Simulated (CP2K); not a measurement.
# GFN2-xTB run of SnCl3 (SMILES [Cl][Sn]([Cl])[Cl])

Aim: the energy change on altering one bond length of SnCl3 at GFN2-xTB, from 2 runs. 

The results are computed with CP2K 2026.2.

3 further runs of the same task are left out: 2 that didn't finish, 1 set aside as unsound or not needed.

## Step 1: Starting point

SnCl3: 4 atoms, total charge 0, spin state doublet. SMILES: `[Cl][Sn]([Cl])[Cl]`. The shape is that of a PBE0-D4/def2-TZVP optimisation.

Bond lengths: Cl1–Sn2 2.331 Å, Sn2–Cl3 2.330 Å, Sn2–Cl4 2.330 Å. Angles: Cl1–Sn2–Cl3 107.6°, Cl1–Sn2–Cl4 107.6°, Cl3–Sn2–Cl4 107.6°.

## Step 2: The energy at GFN2-xTB

Contents of molecule.xyz:

```xyz
4

Cl     0.676200     0.523900     2.003400
Sn    -0.589300    -0.121200     0.155700
Cl     0.394200    -2.034200    -0.741100
Cl    -0.425500     1.571000    -1.438200
```

Contents of gas.inp:

```
&GLOBAL
 PROJECT_NAME gas
 RUN_TYPE ENERGY
 PRINT_LEVEL MEDIUM
&END GLOBAL

&FORCE_EVAL
 METHOD QS
 &DFT
  MULTIPLICITY 2
  UNRESTRICTED_KOHN_SHAM T
  &QS
   METHOD XTB
   EPS_DEFAULT 1.0E-10
   &XTB
    GFN_TYPE TBLITE
    &TBLITE
     METHOD GFN2
    &END TBLITE
    CHECK_ATOMIC_CHARGES F
   &END XTB
  &END QS
  &POISSON
   PERIODIC NONE
   POISSON_SOLVER ANALYTIC
  &END POISSON
  &SCF
   SCF_GUESS ATOMIC
   EPS_SCF 1.0E-07
   MAX_SCF 150
   ADDED_MOS 4
   &DIAGONALIZATION
    ALGORITHM STANDARD
   &END DIAGONALIZATION
   &MIXING
    METHOD DIRECT_P_MIXING
    ALPHA 0.4
   &END MIXING
  &END SCF
  &PRINT
   &MOMENTS
    PERIODIC F
    REFERENCE COM
    MAX_MOMENT 1
   &END MOMENTS
   &MO ON
    ENERGIES T
    OCCUPATION_NUMBERS T
    NDIGITS 6
    &EACH
     QS_SCF 0
    &END EACH
    ADD_LAST NUMERIC
   &END MO
   &HIRSHFELD OFF
   &END HIRSHFELD
  &END PRINT
 &END DFT
 &SUBSYS
  &CELL
   ABC 13.3 15.6 15.4
   PERIODIC NONE
  &END CELL
  &TOPOLOGY
   COORD_FILE_NAME molecule.xyz
   COORD_FILE_FORMAT XYZ
   &CENTER_COORDINATES
   &END CENTER_COORDINATES
  &END TOPOLOGY
 &END SUBSYS
&END FORCE_EVAL
```

Launch:

```sh
OMP_NUM_THREADS=1 cp2k.psmp gas.inp > gas.out
```

Output:

```text
CP2K| version string:                                       CP2K version 2026.2
[...]
 GLOBAL| Method name                                                        CP2K
[...]
 GLOBAL| Run type                                                         ENERGY
[...]
                             - Atoms:                                          4
[...]
                             - Spherical basis functions:                     36
[...]
 Number of electrons:                                                         13
[...]
  *** SCF run converged in    26 steps ***
[...]
  Fermi energy:                                                -0.40810277503262
[...]
 TB_DIPOLE| Moment [Debye]         -1.85185386      -0.32565254       0.49291581
 TB_DIPOLE| Derivative [a.u.]       0.00000000       0.00000000       0.00000000
[...]
 ENERGY| Total FORCE_EVAL ( QS ) energy [hartree]            -15.890396287896356
[...]
```

Run time: 0.54 s. Hardware: 1 thread of Arm Neoverse N1, shared host; peak memory 0.14 GiB.

## Step 3: The distorted shape

Contents of molecule.xyz:

```xyz
4

Cl     0.549634     0.459382     1.818607
Sn    -0.589300    -0.121200     0.155700
Cl     0.394200    -2.034200    -0.741100
Cl    -0.425500     1.571000    -1.438200
```

gas.inp: that of step 2 with these lines changed.

```diff
@@ -5,3 +5,2 @@
 &END GLOBAL
-
 &FORCE_EVAL
@@ -60,3 +59,3 @@
   &CELL
-   ABC 13.3 15.6 15.4
+   ABC 13.1 15.6 15.3
    PERIODIC NONE
```

Launch:

```sh
OMP_NUM_THREADS=1 cp2k.psmp gas.inp > gas.out
```

Output:

```text
CP2K| version string:                                       CP2K version 2026.2
[...]
 GLOBAL| Method name                                                        CP2K
[...]
 GLOBAL| Run type                                                         ENERGY
[...]
                             - Atoms:                                          4
[...]
                             - Spherical basis functions:                     36
[...]
 Number of electrons:                                                         13
[...]
  *** SCF run converged in    27 steps ***
[...]
  Fermi energy:                                                -0.39734124951321
[...]
 TB_DIPOLE| Moment [Debye]         -1.44819142      -0.02864412       1.55412544
 TB_DIPOLE| Derivative [a.u.]       0.00000000       0.00000000       0.00000000
[...]
 ENERGY| Total FORCE_EVAL ( QS ) energy [hartree]            -15.869814847140056
[...]
```

It took 0.57 s on 1 thread of Arm Neoverse N1, shared host; peak memory 0.14 GiB.

## Step 4: Outcome

At GFN2-xTB:

```
                                                           quantity         value
                                          first shape: total energy  -15.89040 Eh
             first shape: dipole moment (from atomic charges alone)        1.94 D
                    first shape: HOMO energy (highest over α and β)     -11.21 eV
                     first shape: LUMO energy (lowest over α and β)     -11.00 eV
                                      distorted shape: total energy  -15.86981 Eh
         distorted shape: dipole moment (from atomic charges alone)        2.12 D
                distorted shape: HOMO energy (highest over α and β)     -10.92 eV
                 distorted shape: LUMO energy (lowest over α and β)     -10.71 eV
energy change with the Cl1–Sn2 bond shortened from 2.331 to 2.097 Å      0.560 eV
```

In words: With the Cl1–Sn2 bond shortened from 2.331 to 2.097 Å the energy rises by 0.56 eV (12.9 kcal/mol). The first shape isn't relaxed at this level, so the change isn't measured from a minimum. The dipole (first shape) comes from point charges on the atoms alone, without atomic dipoles, so it is partial. The dipole (distorted shape) comes from point charges on the atoms alone, without atomic dipoles, so it is partial.
